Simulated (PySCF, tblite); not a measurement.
# C₇H₁₄Se: geometry, infrared bands and NMR shifts

What infrared bands and NMR shifts should C₇H₁₄Se (`CC[C@@H]([SeH])C1CCC1`) show?

The runs use tblite 0.8.0 and PySCF 2.14.0, with density-fitted response routines of our own; the level of theory stands in each step. All values are computed, except where a source is named. Atoms are numbered from 0 throughout.

## 1. The molecule as given

22 atoms, charge 0, multiplicity 1; geometry from: force field or distance geometry start.

Bonds of the start (Å): C0–C1 1.54, C1–C2 1.53, C2–Se3 1.97, C2–C4 1.55, C4–C5 1.53, C5–C6 1.52, C6–C7 1.52, C7–C4 1.52, C0–H8 1.11, C0–H9 1.10, C0–H10 1.11, C1–H11 1.10, C1–H12 1.11, C2–H13 1.11, Se3–H14 1.53, C4–H15 1.11, C5–H16 1.12, C5–H17 1.11, C6–H18 1.11, C6–H19 1.12, C7–H20 1.11, C7–H21 1.12.

## 2. Geometry optimisation with GFN2-xTB

Job settings and geometry (Å):

```
{"job": {"kind": "relax", "xc": "GFN2-xTB", "basis": "xTB"}, "charge": 0, "multiplicity": 1}
C      2.921100    -0.172100     0.733200
C      1.717900    -0.305300    -0.224900
C      0.507800     0.493800     0.263100
Se     0.853900     2.428200     0.097500
C     -0.751300     0.137600    -0.568100
C     -2.051400     0.771400    -0.067700
C     -2.619300    -0.608300     0.199800
C     -1.320800    -1.243400    -0.280000
H      3.272700     0.878400     0.770200
H      3.743700    -0.808600     0.381100
H      2.628200    -0.498500     1.755800
H      2.019900     0.016700    -1.231400
H      1.459300    -1.387400    -0.264800
H      0.306700     0.271400     1.329300
H      1.006500     2.339300    -1.418400
H     -0.608100     0.312400    -1.653700
H     -1.928500     1.366500     0.873400
H     -2.599600     1.305800    -0.865700
H     -3.487100    -0.845700    -0.445700
H     -2.799500    -0.792600     1.290900
H     -0.808700    -1.794400     0.532300
H     -1.473800    -1.846000    -1.207200
```

Run with:

```bash
> OMP_NUM_THREADS=1 python probes_run.py task.json out
```

This one command runs all jobs of the session in turn.

The log of the run:

```text
step      E/eV     max force
  0    -687.88008    1.201
  1    -688.02924    0.709
  2    -688.10325    0.441
  3    -688.13371    0.320
  4    -688.14842    0.274
  5    -688.16236    0.262
  6    -688.16960    0.181
  7    -688.17232    0.099
  8    -688.17337    0.094
  9    -688.17415    0.085
 10    -688.17489    0.070
 11    -688.17568    0.062
 12    -688.17651    0.076
 13    -688.17729    0.067
 14    -688.17789    0.050
 15    -688.17836    0.049
 16    -688.17877    0.046
 17    -688.17912    0.041
 18    -688.17938    0.032
 19    -688.17956    0.030
 20    -688.17972    0.027
 21    -688.17987    0.032
 22    -688.18001    0.024
 23    -688.18012    0.023
 24    -688.18020    0.024
 25    -688.18029    0.026
 26    -688.18037    0.022
 27    -688.18046    0.021
 28    -688.18054    0.017
 29    -688.18063    0.021
 30    -688.18072    0.022
 31    -688.18082    0.021
 32    -688.18089    0.019
 33    -688.18096    0.017
 34    -688.18102    0.018
 35    -688.18108    0.020
 36    -688.18116    0.019
 37    -688.18124    0.024
 38    -688.18133    0.023
 39    -688.18143    0.026
 40    -688.18153    0.026
 41    -688.18164    0.023
 42    -688.18177    0.030
 43    -688.18192    0.031
 44    -688.18209    0.028
 45    -688.18227    0.031
 46    -688.18245    0.032
 47    -688.18263    0.033
 48    -688.18278    0.030
 49    -688.18291    0.028
 50    -688.18304    0.025
 51    -688.18316    0.028
 52    -688.18328    0.025
 53    -688.18337    0.023
 54    -688.18344    0.021
 55    -688.18351    0.019
 56    -688.18359    0.023
 57    -688.18366    0.018
 58    -688.18371    0.016
 59    -688.18375    0.013
 60    -688.18378    0.015
 61    -688.18383    0.017
 62    -688.18387    0.018
 63    -688.18392    0.020
 64    -688.18396    0.018
 65    -688.18400    0.013
 66    -688.18404    0.016
 67    -688.18408    0.018
 68    -688.18412    0.021
 69    -688.18417    0.019
 70    -688.18426    0.023
 71    -688.18439    0.032
 72    -688.18460    0.036
 73    -688.18486    0.042
 74    -688.18513    0.036
 75    -688.18542    0.034
 76    -688.18569    0.040
 77    -688.18599    0.043
 78    -688.18624    0.036
 79    -688.18648    0.028
 80    -688.18662    0.026
 81    -688.18680    0.033
 82    -688.18694    0.030
 83    -688.18707    0.021
 84    -688.18715    0.020
 85    -688.18720    0.018
 86    -688.18724    0.016
 87    -688.18729    0.013
 88    -688.18733    0.013
 89    -688.18737    0.014
 90    -688.18740    0.014
 91    -688.18745    0.016
 92    -688.18752    0.020
 93    -688.18760    0.019
 94    -688.18768    0.020
 95    -688.18777    0.021
 96    -688.18788    0.023
 97    -688.18798    0.024
 98    -688.18806    0.019
 99    -688.18813    0.018
100    -688.18820    0.017
101    -688.18826    0.018
102    -688.18831    0.014
103    -688.18834    0.012
104    -688.18837    0.012
105    -688.18840    0.012
106    -688.18843    0.016
107    -688.18847    0.017
108    -688.18850    0.012
109    -688.18852    0.010
```

Relaxation path: (not every step is listed)

```csv
step,energy from step 0 (eV),largest force (eV/Å)
0,0.0000,1.2012
1,-0.1492,0.7093
2,-0.2232,0.4414
3,-0.2536,0.3203
4,-0.2683,0.2740
5,-0.2823,0.2625
6,-0.2895,0.1812
7,-0.2922,0.0986
8,-0.2933,0.0941
17,-0.2990,0.0412
26,-0.3003,0.0224
35,-0.3010,0.0195
44,-0.3020,0.0281
53,-0.3033,0.0231
62,-0.3038,0.0175
71,-0.3043,0.0316
80,-0.3065,0.0260
89,-0.3073,0.0136
98,-0.3080,0.0193
104,-0.3083,0.0121
105,-0.3083,0.0124
106,-0.3084,0.0165
107,-0.3084,0.0169
108,-0.3084,0.0119
109,-0.3084,0.0102
```

Close pairs (by a distance rule), those that changed most:

```csv
bond,before (Å),after (Å),change (Å)
Se3–H14,1.526,1.447,-0.079
C2–C4,1.550,1.516,-0.034
C6–H19,1.121,1.088,-0.033
C5–H16,1.120,1.089,-0.031
C7–H21,1.116,1.088,-0.028
C2–Se3,1.972,1.998,+0.026
C0–H10,1.113,1.088,-0.024
C0–C1,1.544,1.522,-0.022
```

The final coordinates are the input of the step that follows.

## 3. Vibrational analysis with GFN2-xTB

Job settings and geometry (Å):

```
{"job": {"kind": "ir", "xc": "GFN2-xTB", "basis": "xTB"}, "charge": 0, "multiplicity": 1}
C      2.951042    -0.163451     0.660758
C      1.738555    -0.328864    -0.244032
C      0.533907     0.472187     0.234731
Se     0.858236     2.437610     0.075361
C     -0.742417     0.105512    -0.497264
C     -2.039855     0.771761    -0.006286
C     -2.709679    -0.607757     0.073917
C     -1.344586    -1.272857    -0.154952
H      3.239563     0.884701     0.719189
H      3.794060    -0.731157     0.275085
H      2.728139    -0.514413     1.666383
H      1.994087    -0.026634    -1.263799
H      1.448573    -1.382751    -0.277643
H      0.396261     0.335540     1.313369
H      0.984594     2.423542    -1.366175
H     -0.595695     0.230785    -1.573154
H     -1.917891     1.245634     0.966744
H     -2.493366     1.486807    -0.688407
H     -3.410988    -0.788422    -0.738031
H     -3.197611    -0.841344     1.017758
H     -0.923115    -1.700165     0.753235
H     -1.302223    -2.016880    -0.947635
```

The log of the run:

```text
mode    cm-1     km/mol
  1      66.2      0.05
  2      73.7      0.35
  3      96.6      0.66
  4     125.4      0.22
  5     145.9     13.74
  6     177.5      0.00
  7     214.3      0.16
  8     284.1      1.10
  9     289.8      0.73
 10     384.0      0.06
 11     437.9      0.65
 12     563.0      0.33
 13     685.8     20.79
 14     714.8      4.18
 15     810.4      2.62
 16     815.1      0.06
 17     835.1     14.70
 18     902.9      3.66
 19     957.5      6.22
 20     996.7      0.22
 21    1033.2      0.70
 22    1038.3      0.04
 23    1053.6      2.60
 24    1068.7      2.97
 25    1083.6      1.68
 26    1108.0      0.53
 27    1129.4      2.68
 28    1153.6      5.91
 29    1180.6      3.50
 30    1188.5      1.24
 31    1211.4     14.82
 32    1235.9      1.04
 33    1236.4      0.84
 34    1251.5      2.37
 35    1257.1      4.44
 36    1261.7      0.65
 37    1266.3      4.51
 38    1327.1      2.53
 39    1347.5      0.64
 40    1415.5      5.72
 41    1473.2      0.22
 42    1474.1      0.07
 43    1482.5      1.72
 44    1494.1      0.32
 45    1496.1      3.97
 46    1499.1      2.84
 47    2039.2    412.78
 48    2912.8     16.71
 49    2945.3     16.30
 50    2950.4     53.02
 51    2965.8     27.43
 52    2993.5     13.30
 53    2999.7      0.28
 54    3011.9     30.11
 55    3015.3     69.23
 56    3018.0     58.08
 57    3023.0     42.18
 58    3023.4     65.66
 59    3030.2     37.96
 60    3041.6     32.79
```

Which atoms move in the most intense modes:

```csv
cm⁻¹,km/mol,atoms
2039,412.8,H14 99 %
2950,53.0,"H11 47 %, H12 36 %"
3015,69.2,"H17 23 %, H16 21 %, H19 18 %, H18 14 %"
3018,58.1,"H19 51 %, H17 17 %, H18 16 %"
3023,42.2,H8 79 %
3023,65.7,"H17 42 %, H18 36 %"
3030,38.0,H10 86 %
3042,32.8,H9 91 %
```

## 4. Shielding tensors: PBE0/pcSseg-1

The job, as its differences from that of step 3:

```diff
@@ -1,2 +1,2 @@
-{"job": {"kind": "ir", "xc": "GFN2-xTB", "basis": "xTB"}, "charge": 0, "multiplicity": 1}
+{"job": {"kind": "nmr", "xc": "PBE0", "basis": "pcSseg-1"}, "charge": 0, "multiplicity": 1}
 C      2.951042    -0.163451     0.660758
```

With the program's defaults for keys left out, this is: GIAO PBE0/pcSseg-1 NMR shielding, non-relativistic, gas phase.

The log of the run:

```text
coarse grid: 78200 points
cycle   1  E = -2675.7315857458  dE = -1.869e-01  |g| = 7.623e-01  |ddm| = 4.208e+00
cycle   2  E = -2675.7282058411  dE =  3.380e-03  |g| = 5.762e-01  |ddm| = 8.137e-01
cycle   3  E = -2675.7834789889  dE = -5.527e-02  |g| = 1.492e-01  |ddm| = 5.623e-01
cycle   4  E = -2675.7888754148  dE = -5.396e-03  |g| = 3.464e-02  |ddm| = 1.856e-01
cycle   5  E = -2675.7891537485  dE = -2.783e-04  |g| = 1.349e-02  |ddm| = 4.840e-02
cycle   6  E = -2675.7891961058  dE = -4.236e-05  |g| = 1.615e-03  |ddm| = 1.294e-02
cycle   7  E = -2675.7891965293  dE = -4.234e-07  |g| = 7.844e-04  |ddm| = 2.113e-03
final grid: 166744 points
cycle   8  E = -2675.7891946395  dE = -3.282e-08  |g| = 1.053e-03  |ddm| = 3.755e-03
cycle   9  E = -2675.7891943725  dE =  2.670e-07  |g| = 1.471e-03  |ddm| = 2.410e-03
cycle  10  E = -2675.7891949246  dE = -5.521e-07  |g| = 1.134e-04  |ddm| = 1.430e-03
cycle  11  E = -2675.7891949277  dE = -3.091e-09  |g| = 1.414e-05  |ddm| = 1.131e-04
cycle  12  E = -2675.7891949277  dE = -4.911e-11  |g| = 6.130e-06  |ddm| = 2.372e-05
converged SCF energy = -2675.7891949277

GIAO shielding tensors (ppm)
atom      isotropic    diamagn.    paramagn.     s11        s22        s33       span
  0 C      170.934     245.176     -74.243    157.830    167.265    187.706     29.876
  1 C      152.633     247.138     -94.505    137.646    150.538    169.714     32.068
  2 C      120.792     246.796    -126.003     98.148    121.754    142.475     44.327
  3 Se    1771.908    2999.781   -1227.873   1425.046   1474.814   2415.863    990.817
  4 C      142.068     246.702    -104.634    124.530    142.456    159.219     34.689
  5 C      156.609     248.767     -92.158    142.558    147.098    180.171     37.613
  6 C      172.039     253.335     -81.296    162.455    171.582    182.080     19.625
  7 C      158.393     248.298     -89.905    143.002    151.207    180.970     37.968
  8 H       29.502      29.241       0.260     23.398     31.725     33.382      9.984
  9 H       30.556      27.266       3.289     25.723     27.233     38.711     12.988
 10 H       31.027      29.434       1.593     26.502     28.887     37.692     11.190
 11 H       30.770      32.488      -1.718     26.906     29.837     35.566      8.661
 12 H       29.783      32.501      -2.718     23.751     30.824     34.773     11.022
 13 H       29.801      33.756      -3.955     26.770     28.589     34.044      7.274
 14 H       30.799      32.130      -1.331     22.262     27.010     43.125     20.863
 15 H       29.618      33.897      -4.279     26.496     30.235     32.122      5.627
 16 H       29.730      31.393      -1.663     25.355     31.204     32.631      7.276
 17 H       29.284      30.636      -1.352     24.746     28.379     34.728      9.983
 18 H       29.814      30.025      -0.211     26.519     26.805     36.118      9.598
 19 H       29.936      29.669       0.267     25.907     26.781     37.120     11.213
 20 H       30.149      32.002      -1.853     26.192     30.168     34.087      7.895
 21 H       29.451      31.147      -1.696     25.324     27.551     35.478     10.154
```

Run time: 95 s. Hardware: 1 thread of Arm Neoverse N1, shared host; peak memory 1.1 GiB.

Shifts follow as δ = σ(reference) − σ, with reference shieldings (ppm) from runs at the same level and on the same kind of geometry: 1H TMS 31.72, 13C TMS 186.9, 77Se Me2Se 1758. The references are single molecules in the gas phase. Atoms listed in one row are averaged.

```csv
atoms,environment,σ (ppm),δ (ppm)
C2,sp3 CH bonded to Se,120.8,66.1
C4,sp3 CH in a ring,142.1,44.9
C1,sp3 CH2,152.6,34.3
C5,sp3 CH2 in a ring,156.6,30.3
C7,sp3 CH2 in a ring,158.4,28.5
C0,methyl carbon,170.9,16.0
C6,sp3 CH2 in a ring,172.0,14.9
H17,hydrogen on an sp3 CH2 in a ring,29.28,2.43
H21,hydrogen on an sp3 CH2 in a ring,29.45,2.27
H15,hydrogen on an sp3 CH in a ring,29.62,2.10
H16,hydrogen on an sp3 CH2 in a ring,29.73,1.99
H12,hydrogen on an sp3 CH2,29.78,1.93
H13,hydrogen on an sp3 CH bonded to Se,29.80,1.92
H18,hydrogen on an sp3 CH2 in a ring,29.81,1.90
H19,hydrogen on an sp3 CH2 in a ring,29.94,1.78
H20,hydrogen on an sp3 CH2 in a ring,30.15,1.57
"H8, H9, H10",hydrogen on a methyl carbon,30.36,1.36
H11,hydrogen on an sp3 CH2,30.77,0.95
H14,hydrogen on a selenium bonded to C,30.80,0.92
Se3,"selenium bonded to C, H",1772,-14
```

The run also stored atomic charges by several schemes (e):

```csv
atoms,Mulliken,IAO,Hirshfeld,ESP fit
C0,-0.25,-0.42,-0.13,-0.08
C1,-0.18,-0.25,-0.07,-0.12
C2,-0.33,-0.18,-0.03,-0.22
Se3,-0.12,-0.04,0.00,-0.24
C4,-0.28,-0.11,-0.03,0.05
C5,-0.10,-0.26,-0.08,-0.09
C6,-0.22,-0.27,-0.07,-0.05
C7,-0.14,-0.27,-0.07,-0.14
```

Mayer bond orders: C0–C1 1.06, C1–C2 0.97, C2–Se3 1.03, C2–C4 0.94, C4–C5 1.01, C5–C6 1.05, C6–C7 1.05, C7–C4 0.99.

Ring of atoms C4, C5, C6, C7: NICS(0) 0.3, NICS(1) -0.2, NICS(1)zz 4.7 ppm (means of both faces).

The fields below are evaluated on a grid from the run's orbitals.

Frontier orbitals at PBE0/pcSseg-1, with the share of their density that lies nearest to each atom:

```csv
orbital,energy (eV),lies on
HOMO,-6.37,Se3 74 %; H14 10 %
LUMO,0.41,Se3 41 %; H14 20 %; C2 14 %
```

ELF in a plane through or near 7 of the atoms.

Values, 10 rows by 14 columns:
```
0.00 0.00 0.00 0.00 0.00 0.00 0.00 0.00 0.00 0.00 0.00 0.00 0.00 0.00
0.00 0.00 0.00 0.00 0.00 0.00 0.00 0.00 0.00 0.00 0.00 0.00 0.00 0.00
0.00 0.00 0.00 0.00 0.00 0.00 0.00 0.10 0.27 0.02 0.00 0.00 0.00 0.00
0.00 0.00 0.28 0.27 0.06 0.07 0.02 0.83 0.99 0.23 0.08 0.03 0.00 0.00
0.00 0.01 0.77 0.84 0.52 0.39 0.16 0.07 0.50 0.81 0.43 0.26 0.02 0.00
0.00 0.00 0.20 0.95 0.60 0.44 0.44 0.78 0.61 0.82 0.67 0.15 0.01 0.00
0.00 0.00 0.18 0.64 0.08 0.65 0.78 0.15 0.41 0.64 0.67 0.01 0.00 0.00
0.00 0.00 0.00 0.04 0.89 0.29 0.51 0.87 0.02 0.71 0.83 0.01 0.00 0.00
0.00 0.00 0.00 0.01 0.43 0.53 0.71 0.77 0.02 0.00 0.00 0.00 0.00 0.00
0.00 0.00 0.00 0.00 0.00 0.02 0.06 0.03 0.00 0.00 0.00 0.00 0.00 0.00
```
The map spans 12.7 Å across and 10.4 Å up, centred on the molecule. Atoms in the plane (x, y in Å): C0 (-3.0, 0.5), C2 (-0.6, -0.4), Se3 (-1.0, -2.3), C5 (2.0, -0.9), C6 (2.7, 0.5), H8 (-3.3, -0.5), H20 (1.0, 1.8).

On the surface of density 0.002 e/bohr³ the electrostatic potential runs from -0.96 V near Se3 to 0.80 V near H14.

## 5. Summary of results

| quantity | value |
| --- | --- |
| strongest single infrared mode (GFN2-xTB) | 2039 cm⁻¹, 413 km/mol |
| zero-point energy (GFN2-xTB) | 119.1 kcal/mol |
| 13C shifts against TMS (PBE0/pcSseg-1) | 66.1, 44.9, 34.3, 30.3, 28.5, 16.0, 14.9 ppm |
| 1H shifts against TMS (PBE0/pcSseg-1, means over atoms taken as alike) | 2.43, 2.27, 2.10, 1.99, 1.93, 1.92, 1.90, 1.78, 1.57, 1.36, 0.95, 0.92 ppm |
| 77Se shifts against Me2Se (PBE0/pcSseg-1) | -14 ppm |
| surface potential, least and greatest | -0.96 V and 0.80 V |

What this shows: Over 109 steps the energy fell by 0.308 eV; of the close pairs, Se3–H14 changed most, 1.526 to 1.447 Å. All 60 modes are real, so the xTB geometry is a minimum. The strongest single mode, at 2039 cm⁻¹, moves mainly H14. Unscaled tight-binding wavenumbers are off by several per cent, some by more. Its intensities can rank the bands wrongly. At PBE0/pcSseg-1: Shielding is most anisotropic at Se3 (span 991 ppm, paramagnetic term -1228 ppm). Spin-orbit coupling is left out, which matters for shieldings and couplings at and beside the heavy atoms.
